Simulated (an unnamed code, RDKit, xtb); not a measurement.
# Isomers of C4H8O2S, a sample narrowed down, part 2 of 2

Which of a sample of isomers of C4H8O2S is the most stable in the gas at 298.15 K, and what are its properties? The sample is small against all isomers, and the most stable one of this formula need not be in it.

xtb, the unnamed code and PySCF; isolated molecules.

**9. The final energy**

Each finalist gets a single point at CCSD(T)/def2-SVP + MP2/def2-TZVPP - MP2/def2-SVP.

c609c, CCSD(T)/def2-SVP:

input.yaml reads:

```yaml
crystal:
  periodic: [false, false, false]
  atoms:
    - {symbol: C, position_ang: [2.071103, -0.163866, -2.385315]}
    - {symbol: C, position_ang: [0.750344, -0.782220, -2.820694]}
    - {symbol: C, position_ang: [-0.694876, 0.760201, -0.916848]}
    - {symbol: C, position_ang: [-0.883232, -0.474633, -0.073936]}
    - {symbol: O, position_ang: [0.007646, -1.228851, 0.240168]}
    - {symbol: O, position_ang: [-2.168960, -0.684231, 0.259602]}
    - {symbol: S, position_ang: [-0.705003, 0.327540, -2.700086]}
    - {symbol: H, position_ang: [2.253381, 0.794926, -2.894913]}
    - {symbol: H, position_ang: [2.904103, -0.846742, -2.619825]}
    - {symbol: H, position_ang: [2.085185, 0.001509, -1.297971]}
    - {symbol: H, position_ang: [0.764364, -1.045372, -3.890651]}
    - {symbol: H, position_ang: [0.546102, -1.704066, -2.255693]}
    - {symbol: H, position_ang: [0.249060, 1.249693, -0.641726]}
    - {symbol: H, position_ang: [-1.529306, 1.461021, -0.784203]}
    - {symbol: H, position_ang: [-2.198116, -1.525573, 0.747769]}
basis:
  gaussian: {orbitals: def2-SVP}
correlation: {method: ccsd_t, frozen_orbitals: {O: 1, S: 5, H: 0, C: 1}}
```

Started as:

```console
$ dft run input.yaml --threads 4 --pin off --max-ram 7830MiB --events-out events.jsonl --progress --plain --runs-dir runs
```

Log, shortened:

```text
Warning: RAYON_NUM_THREADS=4 ignored (pool sized by the plan → 4); use --threads N
Functional definition: HF
  name "HF"
[...]
1419 factors; integrals over basis functions are off by at most 1.6e-3 eV
[...]
mean field -19130.80348821 eV, -703.0440608674 hartree, gradient 8.5e-7 eV, S^2 0.000000; 0 other end points of the search recorded, 0 dependent functions left out
11 core orbitals not correlated: weight in the atoms' cores, before any rotation towards them, 1.000 or more for the frozen orbitals, at most 0.000 for the correlated occupied ones
reference -19130.80348821 eV, -703.0440608674 hartree; 21, 21 occupied and 110, 110 virtual orbitals, 1419 factors
second order -28.69177874 eV of doubles, -0.00000000 eV of singles
cycle   1  -29.36431409 eV  change   -6.7e-1 eV  update   1.3e-1
[...]
cycle   9  -30.32181778 eV  change   -2.4e-5 eV  update   2.5e-5
perturbative correction -0.96780110 eV, -0.0355660344 hartree
Total energy: -19162.09310708 eV, -704.1939331521 hartree
```

Run time: 34 s. Hardware: 4 threads of Arm Neoverse V1, shared host; peak memory 1.2 GiB.

**10. c609c at MP2/def2-TZVPP**

input.yaml: that of step 9 with these lines changed.

```diff
@@ -19,3 +19,7 @@
 basis:
-  gaussian: {orbitals: def2-SVP}
-correlation: {method: ccsd_t, frozen_orbitals: {O: 1, S: 5, H: 0, C: 1}}
+  gaussian:
+    orbitals: def2-TZVPP
+total_charge: 0
+correlation:
+  method: mp2
+  frozen_orbitals: {O: 1, S: 5, H: 0, C: 1}
```

Started as:

```console
$ dft run input.yaml --threads 4 --pin off --max-ram 7830MiB --events-out events.jsonl --progress --plain --runs-dir runs
```

Log:

```text
Warning: RAYON_NUM_THREADS=4 ignored (pool sized by the plan → 4); use --threads N
[... 2 set-up lines as earlier in the session ...]
  exchange = exact_x
  correlation = 0
2038 factors; integrals over basis functions are off by at most 1.0e-3 eV
mean field evaluation 1: about -19138.4484 eV, gradient 4.9e1 eV
mean field evaluation 2: about -19138.8432 eV, gradient 5.0e1 eV
mean field evaluation 4: about -19144.1975 eV, gradient 6.0e0 eV
mean field evaluation 8: about -19144.3198 eV, gradient 5.7e-1 eV
mean field evaluation 16: about -19144.3217 eV, gradient 2.8e-6 eV
mean field -19144.32174787 eV, -703.5408477469 hartree, gradient 2.8e-6 eV, S^2 0.000000; 0 other end points of the search recorded, 0 dependent functions left out
11 core orbitals not correlated: weight in the atoms' cores, before any rotation towards them, 1.000 or more for the frozen orbitals, at most 0.000 for the correlated occupied ones
reference -19144.32174787 eV, -703.5408477469 hartree; 21, 21 occupied and 308, 308 virtual orbitals, 2038 factors
second order -35.94515680 eV of doubles, -0.00000000 eV of singles
Total energy: -19180.26690467 eV, -704.8618078947 hartree
```

It took 11 s on 4 threads of Arm Neoverse V1, shared host; peak memory 1.2 GiB.

**11. c619b at CCSD(T)/def2-SVP**

input.yaml reads:

```yaml
crystal:
  periodic: [false, false, false]
  atoms:
    - {symbol: C, position_ang: [-0.366209, 1.974067, -1.182359]}
    - {symbol: C, position_ang: [-0.190072, -0.326463, -0.736776]}
    - {symbol: C, position_ang: [-0.079285, -1.696807, -1.359744]}
    - {symbol: C, position_ang: [2.114823, -2.449538, 0.197310]}
    - {symbol: O, position_ang: [-0.351338, 0.630676, -1.664626]}
    - {symbol: O, position_ang: [-0.099375, -0.100917, 0.447664]}
    - {symbol: S, position_ang: [1.684601, -2.162561, -1.549159]}
    - {symbol: H, position_ang: [-0.522183, 2.612609, -2.060173]}
    - {symbol: H, position_ang: [-1.176764, 2.119033, -0.452506]}
    - {symbol: H, position_ang: [0.588964, 2.221303, -0.694618]}
    - {symbol: H, position_ang: [-0.593037, -2.432882, -0.724663]}
    - {symbol: H, position_ang: [-0.509332, -1.704856, -2.369487]}
    - {symbol: H, position_ang: [1.887800, -1.563752, 0.806097]}
    - {symbol: H, position_ang: [1.576792, -3.322460, 0.597673]}
    - {symbol: H, position_ang: [3.195472, -2.649323, 0.223153]}
basis:
  gaussian:
    orbitals: def2-SVP
correlation:
  method: ccsd_t
  frozen_orbitals: {O: 1, S: 5, H: 0, C: 1}
```

Started as:

```console
$ dft run input.yaml --threads 4 --pin off --max-ram 7830MiB --events-out events.jsonl --progress --plain --runs-dir runs
```

Log, shortened:

```text
Warning: RAYON_NUM_THREADS=4 ignored (pool sized by the plan → 4); use --threads N
[... 2 set-up lines as earlier in the session ...]
[...]
1418 factors; integrals over basis functions are off by at most 1.4e-3 eV
[...]
mean field -19130.46810342 eV, -703.0317357037 hartree, gradient 1.1e-6 eV, S^2 0.000000; 0 other end points of the search recorded, 0 dependent functions left out
11 core orbitals not correlated: weight in the atoms' cores, before any rotation towards them, 1.000 or more for the frozen orbitals, at most 0.000 for the correlated occupied ones
reference -19130.46810342 eV, -703.0317357037 hartree; 21, 21 occupied and 110, 110 virtual orbitals, 1418 factors
second order -28.50698888 eV of doubles, -0.00000000 eV of singles
cycle   1  -29.21299075 eV  change   -7.1e-1 eV  update   1.3e-1
[...]
cycle   9  -30.20595449 eV  change   -3.3e-5 eV  update   3.1e-5
perturbative correction -0.96356407 eV, -0.0354103266 hartree
Total energy: -19161.63762198 eV, -704.1771943833 hartree
```

Run time: 33 s. Hardware: 4 threads of Arm Neoverse V1, shared host; peak memory 1.2 GiB.

**12. Free energies and the winner**

Energies in kcal/mol from c609c; G adds the thermal terms to the CCSD(T)/def2-SVP + MP2/def2-TZVPP - MP2/def2-SVP energy. The columns left of the relaxed level are at the tight-binding geometries.

```
label      SMILES     spin  GFN2-xTB  HF/STO-3G  r2SCAN-D4/def2-SVP  B3LYP-D3(BJ)/def2-SVP  HF/def2-SVP  MP2/def2-SVP  CCSD(T)/def2-SVP + MP2/def2-TZVPP - MP2/def2-SVP     G  share at equilibrium     T1
c609c  CCSCC(=O)O  singlet       0.0        0.0                 0.0                    0.0          0.0           0.0                                               0.0   0.0               100.0 %  0.013
c619b  COC(=O)CSC  singlet       3.4       -2.0                 9.4                    9.4          7.7          12.0                                              10.3   9.0               < 0.1 %  0.013
c768d    O=COCCCS  singlet       5.7        6.5                10.8                   10.0          7.2          10.6                                              11.4  10.4               < 0.1 %  0.013
```

Lowest found: c609c, `CCSCC(=O)O`, a singlet. Bond lengths: C1–C2 1.522 Å, C3–C4 1.507 Å, C4–O5 1.209 Å, C4–O6 1.345 Å, C2–S7 1.834 Å, C3–S7 1.835 Å, C1–H8 1.101 Å, C1–H9 1.102 Å, C1–H10 1.100 Å, C2–H11 1.102 Å, C2–H12 1.100 Å, C3–H13 1.098 Å, C3–H14 1.098 Å, O6–H15 0.973 Å. Some angles: C1–C2–S7 115.1°, C3–C4–O5 124.4°, C3–C4–O6 112.7°, O5–C4–O6 122.9°, C4–C3–S7 110.5°, C2–S7–C3 101.7°, C1–C2–H11 111.3°, C1–C2–H12 110.8°, S7–C2–H11 102.6°, S7–C2–H12 109.0°.

```xyz
15

C     2.0711   -0.1639   -2.3853
C     0.7503   -0.7822   -2.8207
C    -0.6949    0.7602   -0.9168
C    -0.8832   -0.4746   -0.0739
O     0.0076   -1.2289    0.2402
O    -2.1690   -0.6842    0.2596
S    -0.7050    0.3275   -2.7001
H     2.2534    0.7949   -2.8949
H     2.9041   -0.8467   -2.6198
H     2.0852    0.0015   -1.2980
H     0.7644   -1.0454   -3.8907
H     0.5461   -1.7041   -2.2557
H     0.2491    1.2497   -0.6417
H    -1.5293    1.4610   -0.7842
H    -2.1981   -1.5256    0.7478
```

**13. Results**

This closing draws on all 2 parts.

| quantity | value |
| --- | --- |
| lowest structure found | CCSCC(=O)O, singlet |
| next finalist | COC(=O)CSC, singlet, 9.0 kcal/mol higher in G |
| share at equilibrium, among the finalists | 100.0 % |
| funnel | 38 starts, 35 minima at GFN2-xTB, 18 screening runs, 3 relaxed, 3 ranked |

**Reading.** The lowest structure found is `CCSCC(=O)O`. Among the finalists first place is clear (9.0 kcal/mol); structures outside the list aren't covered. GFN2-xTB, r2SCAN-D4/def2-SVP, B3LYP-D3(BJ)/def2-SVP, HF/def2-SVP and MP2/def2-SVP already put its bonding pattern lowest among the structures in one piece; HF/STO-3G favours the singlet CSC1OCCO1 (c995b, not a finalist). 6 minima inside the window were never screened. Lowest found is not proven lowest: the search is finite, and each finalist counts with one conformer. Only 14 drawn patterns were tried, so whole families of isomers are missing, and the result ranks this sample alone. The lowest isomer need not be the one that is made and kept in a bottle, which depends on barriers.
